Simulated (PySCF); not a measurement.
# C₈H₇NSe: NMR shieldings, part 2 of 2

PySCF 2.14.0. Atoms count from 0. The steps go on from the part before.

## 6. NMR shieldings: BHandHLYP/pcJ-1 Se:dyall-v2z (BHandHLYP), spin–orbit

The job: settings as JSON, then the geometry in Å.

```
{"job": {"kind": "hnmr", "xc": "BHandHLYP", "basis": {"default": "pcJ-1", "Se": "dyall-v2z"}, "rel": "so"}, "charge": 0, "multiplicity": 1}
C     -2.734691    -0.666765    -0.123564
C     -1.308640    -0.200725    -0.134509
C     -0.285495    -0.988975     0.404626
C      1.037544    -0.556443     0.430794
C      1.355004     0.693869    -0.096307
Se     3.132155     1.418573    -0.123886
C      4.003613     0.011351     0.646634
N      4.580202    -0.870649     1.137152
C      0.357128     1.499903    -0.646242
C     -0.959195     1.047792    -0.660552
H     -2.803510    -1.756109    -0.255747
H     -3.219424    -0.423325     0.836620
H     -3.323230    -0.186058    -0.918200
H     -0.524914    -1.972990     0.816796
H      1.812664    -1.196218     0.857677
H      0.596232     2.479658    -1.069277
H     -1.733227     1.684947    -1.096506
```

With the program's defaults for keys left out, this is: BHandHLYP/pcJ-1 Se:dyall-v2z GIAO NMR shielding, X2C with spin-orbit coupling, screened-nuclear two-electron part, Gaussian nuclei, gas phase.

Log:

```text
spin-free SCF
coarse grid: 71200 points
cycle   1  E = -2793.5158858820  dE =  1.817e+00  |g| = 5.485e-01  |ddm| = 4.183e+00
cycle   2  E = -2793.4351913192  dE =  8.069e-02  |g| = 8.625e-01  |ddm| = 1.020e+00
cycle   3  E = -2793.5957322496  dE = -1.605e-01  |g| = 8.812e-02  |ddm| = 6.129e-01
cycle   4  E = -2793.5972868218  dE = -1.555e-03  |g| = 4.730e-02  |ddm| = 9.769e-02
cycle   5  E = -2793.5977734384  dE = -4.866e-04  |g| = 8.505e-03  |ddm| = 4.206e-02
cycle   6  E = -2793.5977841762  dE = -1.074e-05  |g| = 3.776e-03  |ddm| = 8.292e-03
cycle   7  E = -2793.5977873691  dE = -3.193e-06  |g| = 1.512e-03  |ddm| = 4.506e-03
final grid: 151336 points
cycle   8  E = -2793.5978396170  dE =  4.979e-07  |g| = 2.152e-03  |ddm| = 3.504e-03
cycle   9  E = -2793.5978378889  dE =  1.728e-06  |g| = 3.402e-03  |ddm| = 4.731e-03
cycle  10  E = -2793.5978408526  dE = -2.964e-06  |g| = 2.574e-04  |ddm| = 2.822e-03
cycle  11  E = -2793.5978408671  dE = -1.452e-08  |g| = 7.004e-05  |ddm| = 1.913e-04
cycle  12  E = -2793.5978408695  dE = -2.432e-09  |g| = 3.241e-05  |ddm| = 1.014e-04
converged SCF energy = -2793.5978408695
two-component SCF
cycle   1  E = -2793.5425573896  dE = -2.794e+03  |FDS-SDF| = 1.944e+01
cycle   2  E = -2793.6617618292  dE = -1.192e-01  |FDS-SDF| = 1.708e-01
cycle   3  E = -2793.6620710364  dE = -3.092e-04  |FDS-SDF| = 9.882e-03
cycle   4  E = -2793.6621025984  dE = -3.156e-05  |FDS-SDF| = 2.942e-03
cycle   5  E = -2793.6621130489  dE = -1.045e-05  |FDS-SDF| = 1.718e-03
cycle   6  E = -2793.6621155512  dE = -2.502e-06  |FDS-SDF| = 8.079e-04
cycle   7  E = -2793.6621165674  dE = -1.016e-06  |FDS-SDF| = 1.936e-04
cycle   8  E = -2793.6621166110  dE = -4.363e-08  |FDS-SDF| = 1.545e-04
cycle   9  E = -2793.6621166261  dE = -1.504e-08  |FDS-SDF| = 4.101e-05
converged, E = -2793.6621166261

Field gradients (au) and densities at the nuclei (bohr^-3)
atom        Vxx        Vyy        Vzz        centre      nuclear mean
  0 C     -0.0276    -0.0377     0.0652        125.641        125.638
  1 C     -0.1289    -0.2050     0.3339        125.804        125.802
  2 C     -0.1203    -0.1836     0.3039        125.818        125.816
  3 C     -0.1147    -0.1815     0.2961        125.806        125.804
  4 C      0.1201     0.1910    -0.3112        125.835        125.833
  5 Se     0.9372     6.1970    -7.1342      36583.846      36535.618
  6 C      0.1088     0.1776    -0.2864        126.132        126.130
  7 N      0.2761     0.7117    -0.9877        205.309        205.304
  8 C     -0.0982    -0.1643     0.2625        125.797        125.794
  9 C     -0.1141    -0.1814     0.2955        125.816        125.814
 10 H     -0.1342    -0.1479     0.2822          0.480          0.480
 11 H     -0.1345    -0.1432     0.2776          0.477          0.477
 12 H     -0.1338    -0.1485     0.2823          0.481          0.481
 13 H     -0.1324    -0.1587     0.2911          0.480          0.480
 14 H     -0.1265    -0.1582     0.2847          0.476          0.476
 15 H     -0.1276    -0.1626     0.2902          0.480          0.480
 16 H     -0.1323    -0.1596     0.2919          0.481          0.481
without picture change
  5 Se                          -7.3638                     58314.516

Core orbital energies (eV)
atom   shell        mean    spread
  5 Se 1s       -12616.397   0.000
  5 Se 2s        -1652.005   0.000
  5 Se 3s         -232.849   0.000
  5 Se 4s          -23.910   0.000
  5 Se 2p1/2     -1479.183   0.000
  5 Se 2p3/2     -1437.233   0.057
  5 Se 3p1/2      -172.909   0.000
  5 Se 3p3/2      -166.814   0.228
  5 Se 3d3/2       -63.408   0.303
  5 Se 3d5/2       -62.472   0.393

Shielding tensors (ppm)
atom      isotropic    diamagn.    paramagn.     s11        s22        s33       span
  0 C       164.33      241.39      -77.06     143.96     158.99     190.04      46.08
  1 C        38.56      255.72     -217.16     -69.10       6.49     178.30     247.40
  2 C        45.22      253.52     -208.30     -65.92      39.64     161.94     227.86
  3 C        49.33      254.53     -205.20     -62.36      42.03     168.32     230.67
  4 C        56.81      256.56     -199.75     -50.36      74.68     146.10     196.45
  5 Se     1767.06     2872.63    -1105.57    1227.83    1726.50    2346.84    1119.01
  6 C        80.76      261.45     -180.69     -38.39     -18.54     299.19     337.58
  7 N      -109.91      337.72     -447.63    -316.77    -255.26     242.30     559.07
  8 C        52.55      252.85     -200.30     -62.70      50.93     169.42     232.11
  9 C        47.13      252.93     -205.80     -63.12      42.99     161.51     224.63
 10 H        29.19       28.56        0.64      24.02      28.58      34.99      10.97
 11 H        28.91       27.65        1.26      25.38      26.10      35.26       9.87
 12 H        29.34       28.67        0.67      24.12      28.75      35.16      11.03
 13 H        24.04       33.14       -9.09      19.83      23.89      28.41       8.58
 14 H        23.62       35.73      -12.11      17.80      22.91      30.14      12.35
 15 H        24.40       30.88       -6.48      19.34      23.73      30.12      10.78
 16 H        24.19       31.83       -7.64      20.08      24.47      28.03       7.95
```

Run time: 13 min. Hardware: 1 thread of Arm Neoverse V1, shared host; peak memory 2.6 GiB.

From this job:

```csv
quantity,value
energy from spin-orbit coupling,-0.0643 Eh
```

## 7. Shieldings side by side

```csv
run,Se5,N7,C6,C1,C4,C9,C3,time
"step 3, PBE/pcJ-1 Se:dyall-v2z (PBE), spin–orbit",1666.4,-103.7,81.6,38.6,52.2,45.7,48.5,4.6 min
"step 4, KT2/pcJ-1 Se:dyall-v2z (KT2), spin–orbit",1724.9,-83.4,98.2,53.9,68.0,60.6,63.1,3.4 min
"step 5, B3LYP/pcJ-1 Se:dyall-v2z (B3LYP), spin–orbit",1674.8,-108.0,78.8,35.2,50.4,43.4,45.9,11 min
"step 6, BHandHLYP/pcJ-1 Se:dyall-v2z (BHandHLYP), spin–orbit",1767.1,-109.9,80.8,38.6,56.8,47.1,49.3,13 min
```

## 8. Summary of results

This closing draws on all 2 parts.

```
                                                                                      quantity                                                                                               value
                                                                                   point group                                                                                                  C1
                                                          rotational constants (main isotopes)                                                                                2.47, 0.52, 0.43 GHz
            energy from spin-orbit coupling (step 3, PBE/pcJ-1 Se:dyall-v2z (PBE), spin–orbit)                                                                                          -0.0645 Eh
                                 shieldings (step 3, PBE/pcJ-1 Se:dyall-v2z (PBE), spin–orbit)  C0 157.9, C1 38.6, C2 43.4, C3 48.5, C4 52.2, Se5 1666.4, C6 81.6, N7 -103.7, C8 52.4, C9 45.7 ppm
                                                         surface potential, least and greatest                                                                                  -1.59 V and 1.42 V
            energy from spin-orbit coupling (step 4, KT2/pcJ-1 Se:dyall-v2z (KT2), spin–orbit)                                                                                          -0.0646 Eh
                                 shieldings (step 4, KT2/pcJ-1 Se:dyall-v2z (KT2), spin–orbit)   C0 164.9, C1 53.9, C2 58.5, C3 63.1, C4 68.0, Se5 1724.9, C6 98.2, N7 -83.4, C8 66.7, C9 60.6 ppm
        energy from spin-orbit coupling (step 5, B3LYP/pcJ-1 Se:dyall-v2z (B3LYP), spin–orbit)                                                                                          -0.0645 Eh
                             shieldings (step 5, B3LYP/pcJ-1 Se:dyall-v2z (B3LYP), spin–orbit)  C0 158.3, C1 35.2, C2 41.3, C3 45.9, C4 50.4, Se5 1674.8, C6 78.8, N7 -108.0, C8 49.6, C9 43.4 ppm
energy from spin-orbit coupling (step 6, BHandHLYP/pcJ-1 Se:dyall-v2z (BHandHLYP), spin–orbit)                                                                                          -0.0643 Eh
                     shieldings (step 6, BHandHLYP/pcJ-1 Se:dyall-v2z (BHandHLYP), spin–orbit)  C0 164.3, C1 38.6, C2 45.2, C3 49.3, C4 56.8, Se5 1767.1, C6 80.8, N7 -109.9, C8 52.6, C9 47.1 ppm
```

**Reading.** The optimisation took 7 steps and gained 0.188 eV; among the close pairs (by a distance rule), C0–H12 changed most, from 1.144 to 1.100 Å. In step 3, Se5 has the widest tensor, 1019 ppm. At PBE/dyall-v2z+pcJ-1, counted by nearest atom on the grid, the HOMO lies on Se5 43 %; C1 13 %, the LUMO on Se5 34 %; N7 20 %. Se5 moves most between the runs, by 101 ppm; the labels say what changes from run to run.
